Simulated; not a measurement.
# Cr2Hg: one candidate structure, part 2 of 4

Aim: relax Cr2Hg from this start, AlB2 type (P6/mmm, No. 191), and see where it ends.

DFT PBE, scalar-relativistic, plane waves, PAW. Earlier steps stand in the parts before.

## (3) Rough relaxation on the coarse mesh

input.yaml reads:

```yaml
crystal:
  lattice:
    - [3.6506250033, 0.0, 0.0]
    - [-1.8253125017, 3.1615339926, 0.0]
    - [0.0, 0.0, 3.9417047378]
  atoms:
    - { symbol: Cr, position: [0.3333333333, 0.6666666667, 0.5] }
    - { symbol: Cr, position: [0.6666666667, 0.3333333333, 0.5] }
    - { symbol: Hg, position: [0.0, 0.0, 0.0] }
basis:
  ecutwfc: 420
kpoints:
  mp_grid: { grid: [6, 6, 4] }
hamiltonian:
  xc: pbe
scf:
  occupations: { method: gaussian, width: 0.1 }
  lower_state_search: "off"
output:
  forces: true
  stress: true
  eigenvalues: true
relax:
  adjacent_minimum: "off"
  f_tol: 0.04
  max_steps: 70
  cell: { stress_tol: 0.4 }
```

Run with:

```sh
> dft run input.yaml --threads 1 --pin off --max-ram 2560MiB --backend cpu --events-out ev --progress --plain --runs-dir out
```

The log of the run:

```text
Warning: RAYON_NUM_THREADS=1 ignored (pool sized by the plan → 1); use --threads N
Engine: dft, aarch64-unknown-linux-gnu
Pseudopotentials: kind: paw
Pseudopotential: Cr, paw, valence charge 14, recommended cutoff 420 eV (normal), Cr.paw
Pseudopotential: Hg, paw, valence charge 20, recommended cutoff 420 eV (normal), Hg.paw
Functional definition: PBE
  parameter kappa = 0.804
  parameter beta = 0.06672455060314922
  exchange = pbe_x(kappa = kappa, mu = beta*pi^2/3)
  correlation = pbe_c(beta = beta)
Crystal: 3 atoms, lattice volume = 45.493 Å³
Basis set: ecut = 420 eV, 877 PW (Γ), exchange–correlation on 50×50×54 points (8 copies of the dense FFT grid, shifted against one another)
Bands: 29, of which v1, the nominal top of the filled ones, is band 24 counted from 1 (23 counted from 0)
Symmetry: 24 space group operations
Space group: P6/mmm (ITA 191), of the structure as read, at distance tolerance 3.6e-5 Å
k-points: 21 of 144
Non-local potential: Cr, projectors of the file, l = 0: 3, l = 1: 2, l = 2: 3, l = 3: 1
Non-local potential: Hg, projectors of the file, l = 0: 3, l = 1: 2, l = 2: 2, l = 3: 1
PAW form: soft (Blöchl's): semilocal exchange-correlation on the pseudo side does not see the compensation charge
PAW one-centre angular grid: Cr, 590 points (default); XC on 64 Gauss nodes
PAW one-centre angular grid: Hg, 590 points (default); XC on 64 Gauss nodes
Initial density: superposition of atomic densities (neutral atoms: chi_scale 0, normalization atom), corrected by the library's trained network
Initial wavefunctions: pseudopotential atomic-orbital guess
Functional: x = pbe(κ = 0.804, μ = 0.2195149727645171), c = pbe(β = 0.06672455060314922)
SCF iter   1: F=—  HF=-20566.130648 eV  |F-HF|=—  |Δ(HF+E_count)|=         —  Δρ=1.52e-2  dr2=7.61e-2  ethr=1.77e-3  ⟨swp⟩=3.6  Hψ=1985  notcnv=0
preconditioner: auto → Resta (q_TF=auto, 2.753 Å⁻¹)  ε∞=19.9  [insulator: Δε(μ)=0.123 eV  Ē_g=6.205 eV  σ=0.100 eV  W_gap=0.61  n_scr=20 (ndim 8)  ℏωp=27.0 eV  f_vac=0.000  D(μ)=1.97/eV (n_scr^D=20)  ε∞_Penn≈19.9]
SCF iter   2: F=—  HF=-20566.117890 eV  |F-HF|=—  |Δ(HF+E_count)|=   1.28e-2  Δρ=6.55e-3  dr2=1.49e-2  ethr=1.59e-4  ⟨swp⟩=2.0  Hψ=878  notcnv=0  defer=10
SCF iter   3: F=—  HF=-20566.115228 eV  |F-HF|=—  |Δ(HF+E_count)|=   2.66e-3  Δρ=1.65e-3  dr2=1.64e-3  ethr=3.11e-5  ⟨swp⟩=2.0  Hψ=691  notcnv=0  defer=10
SCF iter   4: F=—  HF=-20566.115074 eV  |F-HF|=—  |Δ(HF+E_count)|=   1.55e-4  Δρ=5.47e-4  dr2=9.70e-5  ethr=3.43e-6  ⟨swp⟩=2.0  Hψ=747  notcnv=0  defer=10
SCF iter   5: F=—  HF=-20566.114998 eV  |F-HF|=—  |Δ(HF+E_count)|=   7.54e-5  Δρ=1.28e-4  dr2=7.73e-6  ethr=2.02e-7  ⟨swp⟩=2.4  Hψ=865  notcnv=0  defer=10
SCF iter   6: F=—  HF=-20566.114997 eV  |F-HF|=—  |Δ(HF+E_count)|=   1.55e-6  Δρ=3.19e-5  dr2=5.69e-7  ethr=1.61e-8  ⟨swp⟩=2.2  Hψ=849  notcnv=0  defer=10
SCF iter   7: F=-20566.114997 eV  HF=-20566.114997 eV  |F-HF|=2.52e-8  |Δ(HF+E_count)|=   1.02e-8  Δρ=8.43e-6  dr2=4.34e-8  ethr=2.08e-10  ⟨swp⟩=5.8  Hψ=2152  notcnv=0
SCF 1 converged in 7 iterations: F = -20566.114997 eV  dr2 = 4.34e-8
relax step   1: F+E_penalty+E_count = -20566.11499678 eV  Δ(F+E_penalty+E_count) = +0.000e0 eV  max|allowed force component| = 2.467e-16 eV/Å  Δτ_max = 0.0000 Å  P = +9.309 GPa  Ω = 45.493 Å³  (7 SCF iters, dr2 threshold 1.00e-7 eV, accepted)
Crystal: 3 atoms, lattice volume = 48.443 Å³
Basis set: ecut = 420 eV, 949 PW (Γ), exchange–correlation on 50×50×54 points (8 copies of the dense FFT grid, shifted against one another)
Initial density: handed on by an earlier stage of this run
Initial wavefunctions: those handed on with the density
iter 1 solved again at ethr=1.97e-4 eV; its pass at ethr=3.10e-3 eV (dr2=9.47e-2 eV) is discarded
SCF iter   1: F=—  HF=-20566.212364 eV  |F-HF|=—  |Δ(HF+E_count)|=         —  Δρ=9.96e-3  dr2=9.54e-2  ethr=1.97e-4  ⟨swp⟩=1.0  Hψ=2724  notcnv=0
preconditioner: auto → Resta (q_TF=auto, 2.724 Å⁻¹)  ε∞=20.0  [insulator: Δε(μ)=0.120 eV  Ē_g=5.995 eV  σ=0.100 eV  W_gap=0.60  n_scr=20 (ndim 8)  ℏωp=26.1 eV  f_vac=0.000  D(μ)=1.76/eV (n_scr^D=20)  ε∞_Penn≈20.0]
SCF iter   2: F=—  HF=-20566.197731 eV  |F-HF|=—  |Δ(HF+E_count)|=   1.46e-2  Δρ=4.22e-3  dr2=2.33e-2  ethr=1.97e-4  ⟨swp⟩=2.0  Hψ=751  notcnv=0
SCF iter   3: F=—  HF=-20566.192390 eV  |F-HF|=—  |Δ(HF+E_count)|=   5.34e-3  Δρ=1.38e-3  dr2=1.89e-3  ethr=4.85e-5  ⟨swp⟩=2.0  Hψ=795  notcnv=0
SCF iter   4: F=—  HF=-20566.192020 eV  |F-HF|=—  |Δ(HF+E_count)|=   3.69e-4  Δρ=5.22e-4  dr2=1.13e-4  ethr=3.94e-6  ⟨swp⟩=1.6  Hψ=805  notcnv=0
SCF iter   5: F=—  HF=-20566.191926 eV  |F-HF|=—  |Δ(HF+E_count)|=   9.46e-5  Δρ=1.23e-4  dr2=1.00e-5  ethr=2.35e-7  ⟨swp⟩=2.5  Hψ=933  notcnv=0
SCF iter   6: F=—  HF=-20566.191924 eV  |F-HF|=—  |Δ(HF+E_count)|=   1.63e-6  Δρ=3.65e-5  dr2=8.56e-7  ethr=2.09e-8  ⟨swp⟩=2.0  Hψ=775  notcnv=0
SCF iter   7: F=-20566.191924 eV  HF=-20566.191924 eV  |F-HF|=3.31e-8  |Δ(HF+E_count)|=   6.15e-8  Δρ=1.22e-5  dr2=7.52e-8  ethr=6.25e-10  ⟨swp⟩=5.2  Hψ=2097  notcnv=0
SCF 2 converged in 7 iterations: F = -20566.191924 eV  dr2 = 7.52e-8
relax step   2: F+E_penalty+E_count = -20566.19192415 eV  Δ(F+E_penalty+E_count) = -7.693e-2 eV  max|allowed force component| = 2.776e-16 eV/Å  Δτ_max = 0.0000 Å  P = -0.152 GPa  Ω = 48.443 Å³  energy of the carried Pulay correction = -1.240e-3 eV  (7 SCF iters, dr2 threshold 3.00e-7 eV, accepted)
Crystal: 3 atoms, lattice volume = 48.018 Å³
Basis set: ecut = 420 eV, 925 PW (Γ), exchange–correlation on 50×50×54 points (8 copies of the dense FFT grid, shifted against one another)
iter 1 solved again at ethr=6.45e-6 eV; its pass at ethr=3.10e-3 eV (dr2=3.10e-3 eV) is discarded
SCF iter   1: F=—  HF=-20566.222875 eV  |F-HF|=—  |Δ(HF+E_count)|=         —  Δρ=2.34e-3  dr2=3.05e-3  ethr=6.45e-6  ⟨swp⟩=1.2  Hψ=3193  notcnv=0
preconditioner: auto → Kerker (q_TF=auto, 2.728 Å⁻¹)  [metal: Δε(μ)=0.042 eV  Ē_g=5.831 eV  σ=0.100 eV  W_gap=0.23  n_scr=20 (ndim 8)  ℏωp=26.3 eV  f_vac=0.000  D(μ)=2.38/eV (n_scr^D=20)]
SCF iter   2: F=—  HF=-20566.222580 eV  |F-HF|=—  |Δ(HF+E_count)|=   2.95e-4  Δρ=1.37e-3  dr2=1.19e-3  ethr=6.36e-6  ⟨swp⟩=1.0  Hψ=609  notcnv=0
SCF iter   3: F=—  HF=-20566.222379 eV  |F-HF|=—  |Δ(HF+E_count)|=   2.01e-4  Δρ=3.83e-4  dr2=1.28e-4  ethr=2.48e-6  ⟨swp⟩=2.0  Hψ=798  notcnv=0
SCF iter   4: F=—  HF=-20566.222308 eV  |F-HF|=—  |Δ(HF+E_count)|=   7.12e-5  Δρ=1.87e-4  dr2=1.35e-5  ethr=2.66e-7  ⟨swp⟩=2.0  Hψ=780  notcnv=0
SCF iter   5: F=—  HF=-20566.222306 eV  |F-HF|=—  |Δ(HF+E_count)|=   1.54e-6  Δρ=4.22e-5  dr2=1.34e-6  ethr=2.82e-8  ⟨swp⟩=2.8  Hψ=984  notcnv=0
SCF iter   6: F=-20566.222306 eV  HF=-20566.222306 eV  |F-HF|=5.86e-10  |Δ(HF+E_count)|=   1.49e-7  Δρ=1.29e-5  dr2=8.25e-8  ethr=6.25e-10  ⟨swp⟩=5.0  Hψ=2325  notcnv=0
SCF 3 converged in 6 iterations: F = -20566.222306 eV  dr2 = 8.25e-8
relax step   3: F+E_penalty+E_count = -20566.22230629 eV  Δ(F+E_penalty+E_count) = -3.038e-2 eV  max|allowed force component| = 7.401e-17 eV/Å  Δτ_max = 0.0000 Å  P = +0.042 GPa  Ω = 48.018 Å³  energy of the carried Pulay correction = -1.088e-3 eV  (6 SCF iters, dr2 threshold 3.00e-7 eV, accepted)
[... from here on, the SCF cycles and remarks between the steps are left out ...]
relax step   4: F+E_penalty+E_count = -20566.29376611 eV  Δ(F+E_penalty+E_count) = -7.146e-2 eV  max|allowed force component| = 2.159e-16 eV/Å  Δτ_max = 0.0000 Å  P = +0.421 GPa  Ω = 47.234 Å³  energy of the carried Pulay correction = -8.046e-4 eV  (7 SCF iters, dr2 threshold 3.00e-7 eV, accepted)
relax step   5: F+E_penalty+E_count = -20566.37951634 eV  Δ(F+E_penalty+E_count) = -8.575e-2 eV  max|allowed force component| = 1.049e-16 eV/Å  Δτ_max = 0.0000 Å  P = +0.650 GPa  Ω = 46.421 Å³  energy of the carried Pulay correction = -5.027e-4 eV  (7 SCF iters, dr2 threshold 3.00e-7 eV, accepted)
relax step   6: F+E_penalty+E_count = -20566.47567189 eV  Δ(F+E_penalty+E_count) = -9.616e-2 eV  max|allowed force component| = 1.596e-16 eV/Å  Δτ_max = 0.0000 Å  P = +0.492 GPa  Ω = 45.640 Å³  energy of the carried Pulay correction = -2.081e-4 eV  (6 SCF iters, dr2 threshold 3.00e-7 eV, accepted)
relax step   7: F+E_penalty+E_count = -20566.55775786 eV  Δ(F+E_penalty+E_count) = -8.209e-2 eV  max|allowed force component| = 2.405e-16 eV/Å  Δτ_max = 0.0000 Å  P = +0.403 GPa  Ω = 44.714 Å³  energy of the carried Pulay correction = +1.567e-4 eV  (7 SCF iters, dr2 threshold 3.00e-7 eV, accepted)
relax step   8: F+E_penalty+E_count = -20566.59891515 eV  Δ(F+E_penalty+E_count) = -4.116e-2 eV  max|allowed force component| = 2.467e-17 eV/Å  Δτ_max = 0.0000 Å  P = +1.214 GPa  Ω = 43.619 Å³  energy of the carried Pulay correction = +6.072e-4 eV  (7 SCF iters, dr2 threshold 3.00e-7 eV, accepted)
relax step   9: F+E_penalty+E_count = -20566.60168631 eV  Δ(F+E_penalty+E_count) = -2.771e-3 eV  max|allowed force component| = 3.099e-16 eV/Å  Δτ_max = 0.0000 Å  P = -0.615 GPa  Ω = 43.870 Å³  energy of the carried Pulay correction = +4.849e-4 eV  (6 SCF iters, dr2 threshold 3.00e-7 eV, accepted)
relax step  10: F+E_penalty+E_count = -20566.60176364 eV  Δ(F+E_penalty+E_count) = -7.733e-5 eV  max|allowed force component| = 6.785e-17 eV/Å  Δτ_max = 0.0000 Å  P = +0.331 GPa  Ω = 43.581 Å³  energy of the carried Pulay correction = +6.123e-4 eV  (6 SCF iters, dr2 threshold 3.00e-7 eV, rejected (line search))
relax step  11: F+E_penalty+E_count = -20566.60207380 eV  Δ(F+E_penalty+E_count) = -3.875e-4 eV  max|allowed force component| = 4.934e-17 eV/Å  Δτ_max = 0.0000 Å  P = +0.119 GPa  Ω = 43.679 Å³  energy of the carried Pulay correction = +5.704e-4 eV  (7 SCF iters, accepted)
relax step  12: F+E_penalty+E_count = -20566.64202258 eV  Δ(F+E_penalty+E_count) = -3.995e-2 eV  max|allowed force component| = 1.419e-16 eV/Å  Δτ_max = 0.0000 Å  P = +1.826 GPa  Ω = 43.679 Å³  stress off target by 2.66e0 GPa  SCF on the basis re-selected at this cell (its energy is not comparable with the rows above)  (6 SCF iters)
relax step  13: F+E_penalty+E_count = -20566.64900702 eV  Δ(F+E_penalty+E_count) = -6.984e-3 eV  max|allowed force component| = 2.267e-16 eV/Å  Δτ_max = 0.0000 Å  P = +0.304 GPa  Ω = 43.964 Å³  energy of the carried Pulay correction = -1.215e-4 eV  (6 SCF iters, dr2 threshold 3.00e-7 eV, accepted)
relax step  14: F+E_penalty+E_count = -20566.64924487 eV  Δ(F+E_penalty+E_count) = -2.378e-4 eV  max|allowed force component| = 6.476e-17 eV/Å  Δτ_max = 0.0000 Å  P = +0.026 GPa  Ω = 44.019 Å³  energy of the carried Pulay correction = -1.451e-4 eV  (6 SCF iters, dr2 threshold 3.00e-7 eV, accepted)
iter 1 solved again at ethr=7.49e-9 eV; its pass at ethr=3.10e-3 eV (dr2=3.60e-6 eV) is discarded
SCF iter   1: F=—  HF=-20566.649279 eV  |F-HF|=—  |Δ(HF+E_count)|=         —  Δρ=3.10e-4  dr2=9.44e-7  ethr=7.49e-9  ⟨swp⟩=3.0  Hψ=3625  notcnv=0
preconditioner: auto → none  [metal: Δε(μ)=0.038 eV  Ē_g=5.809 eV  σ=0.100 eV  W_gap=0.21  n_scr=8 (ndim 8)  ℏωp=27.4 eV  f_vac=0.000  D(μ)=4.60/eV (n_scr^D=58)]
SCF iter   2: F=—  HF=-20566.649399 eV  |F-HF|=—  |Δ(HF+E_count)|=   1.21e-4  Δρ=1.55e-4  dr2=2.38e-7  ethr=1.97e-9  ⟨swp⟩=1.0  Hψ=609  notcnv=0
SCF iter   3: F=—  HF=-20566.649424 eV  |F-HF|=—  |Δ(HF+E_count)|=   2.46e-5  Δρ=5.87e-6  dr2=1.26e-8  ethr=4.97e-10  ⟨swp⟩=1.0  Hψ=610  notcnv=0
iter 4 did not close the SCF: its close was put off for the readings that it lacked (scf_convergence_deferred on its scf_iter line)
SCF iter   4: F=-20566.649424 eV  HF=-20566.649424 eV  |F-HF|=4.73e-10  |Δ(HF+E_count)|=   1.20e-9  Δρ=9.22e-7  dr2=8.11e-11  ethr=2.63e-11  ⟨swp⟩=2.3  Hψ=835  notcnv=0
iter 5 did not close the SCF: its close was put off for the readings that it lacked (scf_convergence_deferred on its scf_iter line)
SCF iter   5: F=-20566.649424 eV  HF=-20566.649424 eV  |F-HF|=7.28e-12  |Δ(HF+E_count)|=  4.87e-10  Δρ=1.06e-7  dr2=1.53e-12  ethr=1.00e-12  ⟨swp⟩=1.0  Hψ=609  notcnv=0
SCF iter   6: F=-20566.649424 eV  HF=-20566.649424 eV  |F-HF|=0.00e0  |Δ(HF+E_count)|=    0.00e0  Δρ=2.08e-8  dr2=8.73e-14  ethr=1.00e-12  ⟨swp⟩=1.6  Hψ=1325  notcnv=0
SCF 15 converged in 6 iterations: F = -20566.649424 eV  dr2 = 8.73e-14
relax step  15: F+E_penalty+E_count = -20566.64942400 eV  Δ(F+E_penalty+E_count) = -1.791e-4 eV  max|allowed force component| = 9.869e-17 eV/Å  Δτ_max = 0.0000 Å  P = +0.032 GPa  Ω = 44.019 Å³  stress off target by 7.64e-2 GPa  SCF on the basis re-selected at this cell (its energy is not comparable with the rows above)  (6 SCF iters)
basis re-selected at this cell: Δ(F+E_penalty+E_count) = -1.791e-4 eV, ΔP = +0.006 GPa vs the last step (what re-selecting the basis moved, of the pressure what is left beyond the Pulay correction that the steps carried, after the strain that the cell walked since its last selection, with what the two solves' SCF thresholds leave and, on support functions, any second-order correction that the steps lacked; it is no measure of the basis error at this ecutwfc). This SCF's stress stands 7.64e-2 GPa from its target on what of the cell is left free (relax.cell.stress_tol is 4.00e-1 GPa) and its largest allowed force component is 9.87e-17 eV/Å (relax.f_tol is 4.00e-2 eV/Å): within both
SCF converged after 6 iterations
Free energy (F): -20566.649424 eV
Harris-Foulkes:  -20566.649424 eV  (|F-HF|=0.00e0)
Internal energy: -20566.626404 eV  (E = F + TS)
E sigma→0 (E₀):  -20566.637914 eV
Entropy (-TS):   -0.023020 eV (-7.673 meV/atom)
Fermi energy:    18.644248 eV
--- Per-component energies (eV) ---
  E_band       = -627.027614
  E_kinetic    = 1291.856159
  E_local      = -4674.770445  (includes V_loc(G=0)·N_el)
  E_nonlocal   = 229.941037
  E_hartree    = 2032.909406
  E_xc         = -500.651883
  E_vxc        = -619.957091  (∫ρ·V_xc dr)
  E_paw        = -12334.278724  (= ΣΔE_a)
  E_vpaw       = -919.917905  (= ΣTr[D̂ρ^β])
  E_aug_tail   = 0.001820  (compensation charges beyond the density's cutoff)
  E_ewald      = -6611.633773
  E_smearing   = -0.023020  (= −TS)
  E_closure    = -0.000000  (closes the sum)
  Σ components = -20566.649424   (vs F -20566.649424, Δ=0.00e0)
--- Forces (eV/Å), atoms counted from 1 ---
  atom   1  Cr    -0.00000000     0.00000000    -0.00000000
  atom   2  Cr     0.00000000    -0.00000000     0.00000000
  atom   3  Hg    -0.00000000     0.00000000     0.00000000
  max |Σ_I F_I| component: 9.25e-18 eV/Å
--- Stress (GPa, compression-positive) ---
        0.076385       0.000000      -0.000000
        0.000000       0.076385      -0.000000
       -0.000000      -0.000000      -0.056891
  P = ⅓ Tr σ = 0.0320 GPa (0.320 kbar)
--- Band table (eV; the first three rows and the last of 21) ---
  k-point 0: bands = ["-96.9067", "-52.8444", "-52.6777", "-45.3294", "-45.3294", "-45.2879", "-24.3266", "-24.3266", "-24.2526", "-24.1342", "-23.8302", "-23.8302", "8.9260", "10.0715", "10.8897", "10.8897", "11.6639", "11.6639", "16.6852", "16.6852", "16.9341", "17.8945", "18.0915", "18.0915", "18.4893", "18.4893", "20.0832", "20.0832", "24.7311"]
  k-point 1: bands = ["-96.9055", "-52.8378", "-52.6718", "-45.3263", "-45.3263", "-45.3250", "-24.3256", "-24.3180", "-24.3180", "-24.1957", "-23.8255", "-23.8255", "10.3770", "10.8302", "10.8466", "10.8466", "10.8723", "10.8723", "17.1437", "17.6592", "17.6592", "17.9515", "17.9515", "18.3941", "18.3941", "19.0690", "19.6556", "19.6556", "23.2205"]
  k-point 2: bands = ["-96.9044", "-52.8312", "-52.6658", "-45.3619", "-45.3231", "-45.3231", "-24.3979", "-24.3094", "-24.3094", "-24.2567", "-23.8207", "-23.8207", "10.2635", "10.2635", "10.7982", "10.7982", "11.2166", "14.0923", "15.3602", "17.7658", "17.7658", "18.4017", "18.4017", "18.5030", "18.5030", "19.2051", "19.2051", "20.6546", "20.6695"]
  k-point 20: bands = ["-96.9044", "-52.7488", "-52.7488", "-45.3625", "-45.3235", "-45.3235", "-24.3739", "-24.3266", "-24.3266", "-24.0666", "-24.0666", "-23.7535", "10.2498", "10.2498", "11.2301", "11.2301", "11.6311", "14.9755", "15.6169", "16.1975", "16.1975", "17.5828", "17.5828", "19.3003", "19.6037", "20.2042", "20.2042", "21.0428", "21.4586"]
--- Relaxed structure (13 steps of the walk, 12 accepted, 2 SCFs on fresh bases) ---
  F+E_penalty+E_count = -20566.64942400 eV   max|allowed force component| = 9.869e-17 eV/Å   (the final SCF, on the basis selected at the relaxed cell)
  cell:  # Å, volume = 44.0189 Å³
    - [4.187120382782962, 3.31098252057931e-11, 7.938566600695433e-18]
    - [-2.093560191420155, 3.626152620177114, -3.96928330040208e-18]
    - [8.571542010686069e-18, 1.7544007346985963e-33, 2.899198797262955]
  atoms:
    - { symbol: Cr, position: [0.3333333333333333, 0.6666666666666666, 0.5] }
    - { symbol: Cr, position: [0.6666666666666665, 0.3333333333333333, 0.5] }
    - { symbol: Hg, position: [4.179273823885216e-34, -4.771876964365321e-34, 0.0] }
```

Wall time 27 s (1 thread of Arm Neoverse V1, shared host); peak memory 0.33 GiB.

The steps of the relaxation:

| step | energy from step 1 (eV/cell) | largest force component (eV/Å) | pressure (GPa) | volume (Å³) |
| --- | --- | --- | --- | --- |
| 1 | 0.0000 | 0.0000 | 9.31 | 45.49 |
| 2 | -0.0769 | 0.0000 | -0.15 | 48.44 |
| 3 | -0.1073 | 0.0000 | 0.04 | 48.02 |
| 4 | -0.1788 | 0.0000 | 0.42 | 47.23 |
| 5 | -0.2645 | 0.0000 | 0.65 | 46.42 |
| 6 | -0.3607 | 0.0000 | 0.49 | 45.64 |
| 7 | -0.4428 | 0.0000 | 0.40 | 44.71 |
| 8 | -0.4839 | 0.0000 | 1.21 | 43.62 |
| 9 | -0.4867 | 0.0000 | -0.61 | 43.87 |
| 10 | -0.4868 | 0.0000 | 0.33 | 43.58 |
| 11 | -0.4871 | 0.0000 | 0.12 | 43.68 |
| 12 | -0.5270 | 0.0000 | 1.83 | 43.68 |
| 13 | -0.5340 | 0.0000 | 0.30 | 43.96 |
| 14 | -0.5342 | 0.0000 | 0.03 | 44.02 |
| 15 | -0.5344 | 0.0000 | 0.03 | 44.02 |

Step 1 is the start. Steps 12, 15 each repeat the geometry before them on a plane-wave basis chosen anew, so the energy can jump there without any move. Step 10 was tried and not accepted.

|  | before | after | change |
| --- | --- | --- | --- |
| a (Å) | 3.651 | 4.187 | +14.7 % |
| b (Å) | 3.651 | 4.187 | +14.7 % |
| c (Å) | 3.942 | 2.899 | -26.4 % |
| volume (Å³/atom) | 15.16 | 14.67 | -3.2 % |
| shortest distance (Å) | 2.108 | 2.417 | +14.7 % |
| space group (0.01 Å) | P6/mmm | P6/mmm | same |

Forces and stress were held to the start's 24 operations: a distortion of lower symmetry was not tested.

(Continued in part 3 of 4.)
